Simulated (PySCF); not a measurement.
# C5H8Si: NMR shifts at several levels of theory

How much do the NMR shifts of C5H8Si (`C#C[C@H]1CC[SiH2]1`) depend on the level of theory, and what does each level cost?

Programs: PySCF 2.14.0, with density-fitted response routines of our own. Each step states its level of theory. These are calculated values for one molecule in the gas phase, unless marked as measured. Atoms count from 0, in the outputs and in this text.

## Step 1: Starting geometry

14 atoms, charge 0, multiplicity 1; geometry from: GFN2-xTB. The atoms were then displaced at random by about 0.01 Å, so the start is not that level's minimum.

Bonds of the start (Å): C0–C1 1.23, C1–C2 1.45, C2–C3 1.51, C3–C4 1.56, C4–Si5 1.92, Si5–C2 1.93, C0–H6 1.03, C2–H7 1.09, C3–H8 1.09, C3–H9 1.09, C4–H10 1.08, C4–H11 1.10, Si5–H12 1.44, Si5–H13 1.46.

## Step 2: Relaxing the molecule at PBE0-D3(BJ)/def2-SVP

What the job is given:

```
{"job": {"xc": "PBE0", "basis": "def2-SVP", "d3": "d3bj", "grid": 1, "shake": 0.01, "kind": "geom"}, "charge": 0, "multiplicity": 1}
C      2.875000    -0.760210    -0.094090
C      1.755930    -0.326350    -0.367450
C      0.415630     0.150760    -0.644940
C     -0.656090    -0.878750    -0.384380
C     -1.696260    -0.002410     0.372510
Si    -0.388930     1.383100     0.609610
H      3.826370    -1.094810     0.116110
H      0.415270     0.531760    -1.668380
H     -0.324290    -1.685720     0.268070
H     -1.092770    -1.319800    -1.285850
H     -2.544600     0.291180    -0.234150
H     -2.096200    -0.466980     1.280130
H      0.219810     1.448130     1.917800
H     -0.716030     2.715030     0.107260
```

The run is started by

```
OMP_NUM_THREADS=1 python probes_run.py task.json out
```

The driver reads the jobs from task.json and runs them one after another.

The log of the run:

```text
step   0  E = -484.15334201  max force = 0.067416
step   1  E = -484.16061507  max force = 0.009763
step   2  E = -484.16142110  max force = 0.006341
step   3  E = -484.16202022  max force = 0.002778
step   4  E = -484.16219152  max force = 0.002062
step   5  E = -484.16235985  max force = 0.001794
step   6  E = -484.16250238  max force = 0.002325
step   7  E = -484.16275470  max force = 0.003339
step   8  E = -484.16297192  max force = 0.003550
step   9  E = -484.16318340  max force = 0.001817
step  10  E = -484.16323361  max force = 0.000556
step  11  E = -484.16324351  max force = 0.000329
optimisation converged
```

Wall time 1.9 min (1 thread of Arm Neoverse N1, shared host); peak memory 0.5 GiB.

Relaxation path:

```csv
step,energy from step 0 (eV),largest force component (eV/Å)
0,0.0000,3.4667
1,-0.1979,0.5020
2,-0.2198,0.3261
3,-0.2361,0.1429
4,-0.2408,0.1060
5,-0.2454,0.0923
6,-0.2493,0.1196
7,-0.2561,0.1717
8,-0.2620,0.1825
9,-0.2678,0.0934
10,-0.2692,0.0286
11,-0.2694,0.0169
```

Distances of close pairs at the start and the end, largest changes first:

```csv
bond,before (Å),after (Å),change (Å)
C2–C3,1.509,1.560,+0.052
Si5–H12,1.444,1.493,+0.049
C0–H6,1.030,1.074,+0.043
Si5–H13,1.461,1.495,+0.035
C4–Si5,1.920,1.894,-0.026
C4–H10,1.083,1.102,+0.018
C0–C1,1.231,1.213,-0.018
C2–Si5,1.934,1.916,-0.018
```

The end geometry stands in the next job.

```csv
at the end point,value
point group (found at 0.08 Å tolerance),C1
"rotational constants (GHz, main isotopes)","5.993, 1.953, 1.596"
dipole moment (D),1.16
```

## Step 3: Nuclear shieldings: HF/pcSseg-1

What the job is given:

```
{"job": {"kind": "nmr", "xc": "HF", "basis": "pcSseg-1", "pop": false}, "charge": 0, "multiplicity": 1}
C      2.987176    -0.601908    -0.307614
C      1.826061    -0.276922    -0.441570
C      0.444150     0.110328    -0.573663
C     -0.663309    -0.924762    -0.203474
C     -1.796469     0.020922     0.266431
Si    -0.444345     1.292014     0.645367
H      4.015008    -0.889997    -0.193508
H      0.252270     0.497835    -1.590890
H     -0.307133    -1.540738     0.637606
H     -0.925409    -1.613817    -1.023040
H     -2.422971     0.351095    -0.577703
H     -2.452683    -0.366159     1.057373
H      0.098948     1.199610     2.032833
H     -0.618546     2.727507     0.264054
```

Level: GIAO HF/pcSseg-1 NMR shielding, non-relativistic, gas phase.

The log of the run:

```text
final grid: 110944 points
cycle   1  E = -482.7123549192  dE =  1.161e+00  |g| = 4.227e-01  |ddm| = 3.443e+00
cycle   2  E = -482.7783608171  dE = -6.601e-02  |g| = 1.568e-01  |ddm| = 7.775e-01
cycle   3  E = -482.7846820921  dE = -6.321e-03  |g| = 8.258e-02  |ddm| = 2.710e-01
cycle   4  E = -482.7866617889  dE = -1.980e-03  |g| = 1.733e-02  |ddm| = 1.170e-01
cycle   5  E = -482.7867378536  dE = -7.606e-05  |g| = 4.223e-03  |ddm| = 1.835e-02
cycle   6  E = -482.7867442723  dE = -6.419e-06  |g| = 9.442e-04  |ddm| = 7.846e-03
cycle   7  E = -482.7867448162  dE = -5.440e-07  |g| = 3.268e-04  |ddm| = 2.291e-03
cycle   8  E = -482.7867449019  dE = -8.564e-08  |g| = 1.322e-04  |ddm| = 8.942e-04
cycle   9  E = -482.7867449234  dE = -2.152e-08  |g| = 6.703e-05  |ddm| = 3.473e-04
cycle  10  E = -482.7867449306  dE = -7.209e-09  |g| = 3.159e-05  |ddm| = 1.809e-04
cycle  11  E = -482.7867449326  dE = -1.993e-09  |g| = 7.280e-06  |ddm| = 1.287e-04
cycle  12  E = -482.7867449327  dE = -7.526e-11  |g| = 1.908e-06  |ddm| = 2.866e-05
converged SCF energy = -482.7867449327

GIAO shielding tensors (ppm)
atom      isotropic    diamagn.    paramagn.     s11        s22        s33       span
  0 C      113.504     261.834    -148.329     44.068     53.289    243.157    199.089
  1 C      105.229     257.487    -152.258      1.528      5.590    308.571    307.043
  2 C      180.725     251.995     -71.270    158.061    184.579    199.535     41.474
  3 C      163.381     248.026     -84.645    146.163    161.503    182.477     36.314
  4 C      184.849     253.992     -69.143    166.358    187.019    201.170     34.812
  5 Si     410.702     875.024    -464.322    387.591    397.091    447.424     59.833
  6 H       29.201      32.184      -2.982     24.042     24.143     39.419     15.377
  7 H       29.951      29.661       0.290     24.630     30.196     35.026     10.396
  8 H       29.767      31.284      -1.517     26.081     28.889     34.332      8.251
  9 H       29.194      30.319      -1.125     24.342     27.084     36.158     11.816
 10 H       30.824      30.762       0.062     26.889     28.194     37.388     10.499
 11 H       30.868      30.070       0.798     26.017     27.410     39.178     13.161
 12 H       27.289      28.512      -1.223     24.790     25.534     31.543      6.753
 13 H       27.196      28.247      -1.051     24.058     24.525     33.005      8.946
```

Wall time 11 s (1 thread of Arm Neoverse N1, shared host); peak memory 0.81 GiB.

The references, computed at this level on geometries of the same kind, shield at (ppm): 1H TMS 31.69, 13C TMS 190.8, 29Si TMS 393.4. Their shielding less the atom's gives the shift. The references are single molecules in the gas phase.

```csv
atoms,environment,σ (ppm),δ (ppm)
C1,alkyne carbon,105.2,85.6
C0,terminal alkyne carbon,113.5,77.3
C3,sp3 CH2 in a ring,163.4,27.5
C2,propargylic sp3 CH bonded to Si,180.7,10.1
C4,sp3 CH2 bonded to Si,184.8,6.0
H13,"hydrogen on a silicon bonded to 2 C, in a 4-membered ring",27.20,4.49
H12,"hydrogen on a silicon bonded to 2 C, in a 4-membered ring",27.29,4.40
H9,hydrogen on an sp3 CH2 in a ring,29.19,2.49
H6,hydrogen on a terminal alkyne carbon,29.20,2.48
H8,hydrogen on an sp3 CH2 in a ring,29.77,1.92
H7,hydrogen on a propargylic sp3 CH bonded to Si,29.95,1.73
H10,hydrogen on an sp3 CH2 bonded to Si,30.82,0.86
H11,hydrogen on an sp3 CH2 bonded to Si,30.87,0.82
Si5,"silicon bonded to 2 C, 2 H, in a 4-membered ring",410.7,-17.3
```

Ring of atoms C2, C3, C4, Si5: NICS(0) -3.9, NICS(1) -2.9, NICS(1)zz 1.8 ppm (means of both faces).

## Step 4: Nuclear shieldings: LDA/pcSseg-1

Settings changed since step 3:

```diff
@@ -1,2 +1,2 @@
-{"job": {"kind": "nmr", "xc": "HF", "basis": "pcSseg-1", "pop": false}, "charge": 0, "multiplicity": 1}
+{"job": {"kind": "nmr", "xc": "LDA", "basis": "pcSseg-1", "pop": false}, "charge": 0, "multiplicity": 1}
 C      2.987176    -0.601908    -0.307614
```

Level: GIAO LDA/pcSseg-1 NMR shielding, non-relativistic, gas phase.

The log of the run:

```text
coarse grid: 12016 points
cycle   1  E = -481.5685689864  dE =  4.695e-01  |g| = 6.243e-01  |ddm| = 3.656e+00
cycle   2  E = -481.3815888854  dE =  1.870e-01  |g| = 1.012e+00  |ddm| = 1.855e+00
cycle   3  E = -481.6678246191  dE = -2.862e-01  |g| = 1.702e-01  |ddm| = 1.349e+00
cycle   4  E = -481.6730330802  dE = -5.208e-03  |g| = 1.070e-01  |ddm| = 2.493e-01
cycle   5  E = -481.6756844324  dE = -2.651e-03  |g| = 3.817e-02  |ddm| = 1.034e-01
cycle   6  E = -481.6760412114  dE = -3.568e-04  |g| = 7.196e-03  |ddm| = 3.882e-02
cycle   7  E = -481.6760564751  dE = -1.526e-05  |g| = 2.020e-03  |ddm| = 1.249e-02
cycle   8  E = -481.6760575541  dE = -1.079e-06  |g| = 3.737e-04  |ddm| = 2.816e-03
final grid: 110944 points
cycle   9  E = -481.7339224969  dE = -3.330e-05  |g| = 2.780e-03  |ddm| = 3.682e-02
cycle  10  E = -481.7339187575  dE =  3.739e-06  |g| = 4.722e-03  |ddm| = 7.444e-03
cycle  11  E = -481.7339244338  dE = -5.676e-06  |g| = 6.667e-04  |ddm| = 5.155e-03
cycle  12  E = -481.7339244749  dE = -4.110e-08  |g| = 5.761e-04  |ddm| = 1.083e-03
cycle  13  E = -481.7339245554  dE = -8.049e-08  |g| = 1.356e-04  |ddm| = 4.924e-04
cycle  14  E = -481.7339245603  dE = -4.879e-09  |g| = 2.284e-05  |ddm| = 1.581e-04
cycle  15  E = -481.7339245604  dE = -1.118e-10  |g| = 9.033e-06  |ddm| = 3.159e-05
converged SCF energy = -481.7339245604

GIAO shielding tensors (ppm)
atom      isotropic    diamagn.    paramagn.     s11        s22        s33       span
  0 C      104.088     260.288    -156.200     31.523     40.992    239.750    208.227
  1 C       87.740     251.489    -163.749    -16.336    -14.278    293.835    310.171
  2 C      162.071     257.175     -95.104    134.393    164.441    187.378     52.985
  3 C      146.395     250.921    -104.526    123.022    146.074    170.090     47.068
  4 C      173.353     252.957     -79.604    152.376    176.259    191.423     39.047
  5 Si     336.827     879.925    -543.097    305.333    310.929    394.220     88.888
  6 H       29.113      32.653      -3.540     24.319     24.457     38.564     14.245
  7 H       28.261      28.522      -0.261     23.719     28.968     32.095      8.375
  8 H       28.462      30.923      -2.461     25.335     28.180     31.871      6.536
  9 H       28.078      29.500      -1.422     23.601     26.154     34.480     10.879
 10 H       29.596      29.354       0.242     26.307     27.228     35.252      8.945
 11 H       29.859      28.895       0.965     25.341     26.864     37.372     12.031
 12 H       25.755      27.848      -2.092     23.551     24.434     29.280      5.729
 13 H       25.446      27.396      -1.950     22.307     23.032     30.999      8.692
```

Wall time 25 s (1 thread of Arm Neoverse N1, shared host); peak memory 0.86 GiB.

This run: δ C1 93.0, C0 76.6, C3 34.3, C2 18.7, H13 5.38, H12 5.07 ppm.

## Step 5: Shielding tensors: PBE/pcSseg-1

Settings changed since step 4:

```diff
@@ -1,2 +1,2 @@
-{"job": {"kind": "nmr", "xc": "LDA", "basis": "pcSseg-1", "pop": false}, "charge": 0, "multiplicity": 1}
+{"job": {"kind": "nmr", "xc": "PBE", "basis": "pcSseg-1", "pop": false}, "charge": 0, "multiplicity": 1}
 C      2.987176    -0.601908    -0.307614
```

Level: GIAO PBE/pcSseg-1 NMR shielding, non-relativistic, gas phase.

The log of the run:

```text
coarse grid: 12016 points
cycle   1  E = -484.1468110482  dE =  4.808e-01  |g| = 5.993e-01  |ddm| = 3.636e+00
cycle   2  E = -483.9953903466  dE =  1.514e-01  |g| = 9.321e-01  |ddm| = 1.787e+00
cycle   3  E = -484.2413588946  dE = -2.460e-01  |g| = 1.486e-01  |ddm| = 1.265e+00
cycle   4  E = -484.2454473459  dE = -4.088e-03  |g| = 9.183e-02  |ddm| = 2.238e-01
cycle   5  E = -484.2473593579  dE = -1.912e-03  |g| = 3.627e-02  |ddm| = 9.025e-02
cycle   6  E = -484.2476816477  dE = -3.223e-04  |g| = 6.594e-03  |ddm| = 3.553e-02
cycle   7  E = -484.2476945117  dE = -1.286e-05  |g| = 1.669e-03  |ddm| = 1.105e-02
cycle   8  E = -484.2476952520  dE = -7.403e-07  |g| = 3.355e-04  |ddm| = 2.315e-03
final grid: 110944 points
cycle   9  E = -484.2989752068  dE = -2.148e-05  |g| = 1.095e-02  |ddm| = 5.010e-02
cycle  10  E = -484.2989070224  dE =  6.818e-05  |g| = 1.913e-02  |ddm| = 3.091e-02
cycle  11  E = -484.2990017612  dE = -9.474e-05  |g| = 4.655e-03  |ddm| = 2.181e-02
cycle  12  E = -484.2990070693  dE = -5.308e-06  |g| = 1.286e-03  |ddm| = 4.287e-03
cycle  13  E = -484.2990074833  dE = -4.140e-07  |g| = 2.244e-04  |ddm| = 1.357e-03
cycle  14  E = -484.2990074966  dE = -1.327e-08  |g| = 3.581e-05  |ddm| = 3.109e-04
cycle  15  E = -484.2990074969  dE = -3.645e-10  |g| = 1.403e-05  |ddm| = 6.973e-05
converged SCF energy = -484.2990074969

GIAO shielding tensors (ppm)
atom      isotropic    diamagn.    paramagn.     s11        s22        s33       span
  0 C      109.403     257.666    -148.263     39.019     47.778    241.412    202.394
  1 C       93.360     250.392    -157.032     -7.972     -5.673    293.726    301.697
  2 C      161.207     256.419     -95.211    134.634    163.642    185.346     50.712
  3 C      145.206     250.200    -104.994    122.928    144.453    168.237     45.309
  4 C      171.418     252.574     -81.157    151.257    173.665    189.332     38.075
  5 Si     354.326     879.585    -525.259    325.660    330.976    406.341     80.681
  6 H       29.421      33.604      -4.183     24.619     24.747     38.897     14.277
  7 H       28.727      29.301      -0.574     24.198     29.543     32.440      8.241
  8 H       28.894      31.272      -2.379     25.860     28.630     32.192      6.332
  9 H       28.449      29.880      -1.431     24.091     26.638     34.619     10.528
 10 H       30.008      29.830       0.178     26.788     27.775     35.462      8.674
 11 H       30.221      29.333       0.888     25.862     27.317     37.485     11.623
 12 H       26.353      28.418      -2.064     24.182     24.998     29.879      5.697
 13 H       26.027      27.983      -1.955     22.921     23.658     31.503      8.583
```

It took 31 s on 1 thread of Arm Neoverse N1, shared host; peak memory 0.79 GiB.

In short: δ C1 86.7, C0 70.6, C3 34.8, C2 18.8, H13 5.17, H12 4.84 ppm.

## Step 6: Nuclear shieldings: BLYP/pcSseg-1

Settings changed since step 5:

```diff
@@ -1,2 +1,2 @@
-{"job": {"kind": "nmr", "xc": "PBE", "basis": "pcSseg-1", "pop": false}, "charge": 0, "multiplicity": 1}
+{"job": {"kind": "nmr", "xc": "BLYP", "basis": "pcSseg-1", "pop": false}, "charge": 0, "multiplicity": 1}
 C      2.987176    -0.601908    -0.307614
```

With the program's defaults for keys left out, this is: GIAO BLYP/pcSseg-1 NMR shielding, non-relativistic, gas phase.

The log of the run:

```text
coarse grid: 12016 points
cycle   1  E = -484.4447900210  dE =  4.799e-01  |g| = 6.337e-01  |ddm| = 3.652e+00
cycle   2  E = -484.2645563111  dE =  1.802e-01  |g| = 1.002e+00  |ddm| = 1.897e+00
cycle   3  E = -484.5497157264  dE = -2.852e-01  |g| = 1.533e-01  |ddm| = 1.359e+00
cycle   4  E = -484.5539297848  dE = -4.214e-03  |g| = 9.908e-02  |ddm| = 2.397e-01
cycle   5  E = -484.5561078721  dE = -2.178e-03  |g| = 4.109e-02  |ddm| = 9.827e-02
cycle   6  E = -484.5565204277  dE = -4.126e-04  |g| = 7.795e-03  |ddm| = 3.938e-02
cycle   7  E = -484.5565384099  dE = -1.798e-05  |g| = 1.660e-03  |ddm| = 1.227e-02
cycle   8  E = -484.5565391470  dE = -7.371e-07  |g| = 3.860e-04  |ddm| = 2.266e-03
final grid: 110944 points
cycle   9  E = -484.6144158167  dE = -2.785e-05  |g| = 7.414e-03  |ddm| = 3.899e-02
cycle  10  E = -484.6143850976  dE =  3.072e-05  |g| = 1.291e-02  |ddm| = 2.080e-02
cycle  11  E = -484.6144278769  dE = -4.278e-05  |g| = 3.151e-03  |ddm| = 1.473e-02
cycle  12  E = -484.6144302577  dE = -2.381e-06  |g| = 9.338e-04  |ddm| = 2.919e-03
cycle  13  E = -484.6144304774  dE = -2.197e-07  |g| = 1.594e-04  |ddm| = 9.580e-04
cycle  14  E = -484.6144304840  dE = -6.540e-09  |g| = 3.180e-05  |ddm| = 2.151e-04
cycle  15  E = -484.6144304842  dE = -2.549e-10  |g| = 1.343e-05  |ddm| = 5.974e-05
converged SCF energy = -484.6144304842

GIAO shielding tensors (ppm)
atom      isotropic    diamagn.    paramagn.     s11        s22        s33       span
  0 C      107.177     257.414    -150.236     36.272     45.137    240.123    203.852
  1 C       89.601     250.874    -161.273    -13.816    -11.296    293.917    307.733
  2 C      155.378     256.524    -101.146    129.031    158.381    178.721     49.690
  3 C      139.025     249.435    -110.411    116.618    137.696    162.759     46.141
  4 C      165.702     251.718     -86.016    145.555    167.467    184.084     38.529
  5 Si     344.404     879.483    -535.080    314.599    322.388    396.224     81.624
  6 H       29.627      33.773      -4.146     24.925     25.045     38.910     13.984
  7 H       28.963      29.472      -0.509     24.520     29.965     32.403      7.883
  8 H       29.107      31.551      -2.444     26.150     28.964     32.208      6.059
  9 H       28.607      29.897      -1.289     24.431     26.936     34.455     10.024
 10 H       30.219      29.946       0.273     27.136     28.142     35.379      8.243
 11 H       30.393      29.433       0.960     26.213     27.661     37.305     11.092
 12 H       26.668      28.927      -2.259     24.533     25.310     30.160      5.628
 13 H       26.300      28.344      -2.044     23.246     23.952     31.702      8.456
```

It took 31 s on 1 thread of Arm Neoverse N1, shared host; peak memory 0.79 GiB.

This run: δ C1 85.7, C0 68.1, C3 36.3, C2 19.9, H13 5.06, H12 4.69 ppm.

## Step 7: Nuclear shieldings: BP86/pcSseg-1

Settings changed since step 6:

```diff
@@ -1,2 +1,2 @@
-{"job": {"kind": "nmr", "xc": "BLYP", "basis": "pcSseg-1", "pop": false}, "charge": 0, "multiplicity": 1}
+{"job": {"kind": "nmr", "xc": "BP86", "basis": "pcSseg-1", "pop": false}, "charge": 0, "multiplicity": 1}
 C      2.987176    -0.601908    -0.307614
```

Method: GIAO BP86/pcSseg-1 NMR shielding, non-relativistic, gas phase.

The log of the run:

```text
coarse grid: 12016 points
cycle   1  E = -484.5920156054  dE =  4.795e-01  |g| = 5.887e-01  |ddm| = 3.638e+00
cycle   2  E = -484.4528939948  dE =  1.391e-01  |g| = 9.044e-01  |ddm| = 1.689e+00
cycle   3  E = -484.6834138647  dE = -2.305e-01  |g| = 1.410e-01  |ddm| = 1.188e+00
cycle   4  E = -484.6871145642  dE = -3.701e-03  |g| = 8.690e-02  |ddm| = 2.147e-01
cycle   5  E = -484.6888313030  dE = -1.717e-03  |g| = 3.493e-02  |ddm| = 8.783e-02
cycle   6  E = -484.6891310565  dE = -2.998e-04  |g| = 6.451e-03  |ddm| = 3.458e-02
cycle   7  E = -484.6891444352  dE = -1.338e-05  |g| = 1.567e-03  |ddm| = 1.049e-02
cycle   8  E = -484.6891450904  dE = -6.553e-07  |g| = 3.145e-04  |ddm| = 2.142e-03
final grid: 110944 points
cycle   9  E = -484.7402198271  dE = -3.455e-05  |g| = 3.921e-03  |ddm| = 4.876e-02
cycle  10  E = -484.7402120369  dE =  7.790e-06  |g| = 6.494e-03  |ddm| = 9.999e-03
cycle  11  E = -484.7402229956  dE = -1.096e-05  |g| = 1.419e-03  |ddm| = 7.251e-03
cycle  12  E = -484.7402232130  dE = -2.174e-07  |g| = 9.270e-04  |ddm| = 1.751e-03
cycle  13  E = -484.7402234757  dE = -2.627e-07  |g| = 1.306e-04  |ddm| = 7.849e-04
cycle  14  E = -484.7402234802  dE = -4.560e-09  |g| = 2.640e-05  |ddm| = 1.754e-04
cycle  15  E = -484.7402234804  dE = -1.681e-10  |g| = 8.903e-06  |ddm| = 4.232e-05
converged SCF energy = -484.7402234804

GIAO shielding tensors (ppm)
atom      isotropic    diamagn.    paramagn.     s11        s22        s33       span
  0 C      109.162     259.131    -149.968     38.602     47.394    241.492    202.890
  1 C       93.243     249.972    -156.729     -8.243     -5.776    293.748    301.991
  2 C      160.862     257.325     -96.463    134.247    163.345    184.994     50.748
  3 C      144.733     250.614    -105.880    122.342    144.063    167.796     45.454
  4 C      170.785     253.082     -82.297    150.656    173.044    188.656     38.000
  5 Si     352.563     879.639    -527.076    323.416    330.055    404.217     80.801
  6 H       29.463      33.490      -4.028     24.661     24.788     38.938     14.277
  7 H       28.812      29.324      -0.512     24.303     29.652     32.481      8.177
  8 H       28.955      31.397      -2.442     25.910     28.709     32.246      6.337
  9 H       28.523      29.939      -1.415     24.167     26.743     34.660     10.493
 10 H       30.089      29.920       0.169     26.878     27.883     35.505      8.627
 11 H       30.290      29.396       0.894     25.950     27.387     37.533     11.583
 12 H       26.426      28.535      -2.109     24.238     25.068     29.971      5.733
 13 H       26.106      28.079      -1.973     22.997     23.732     31.588      8.592
```

Wall time 31 s (1 thread of Arm Neoverse N1, shared host); peak memory 0.8 GiB.

In short: δ C1 86.5, C0 70.6, C3 35.0, C2 18.9, H13 5.16, H12 4.84 ppm.

(Continued in part 2 of 2.)
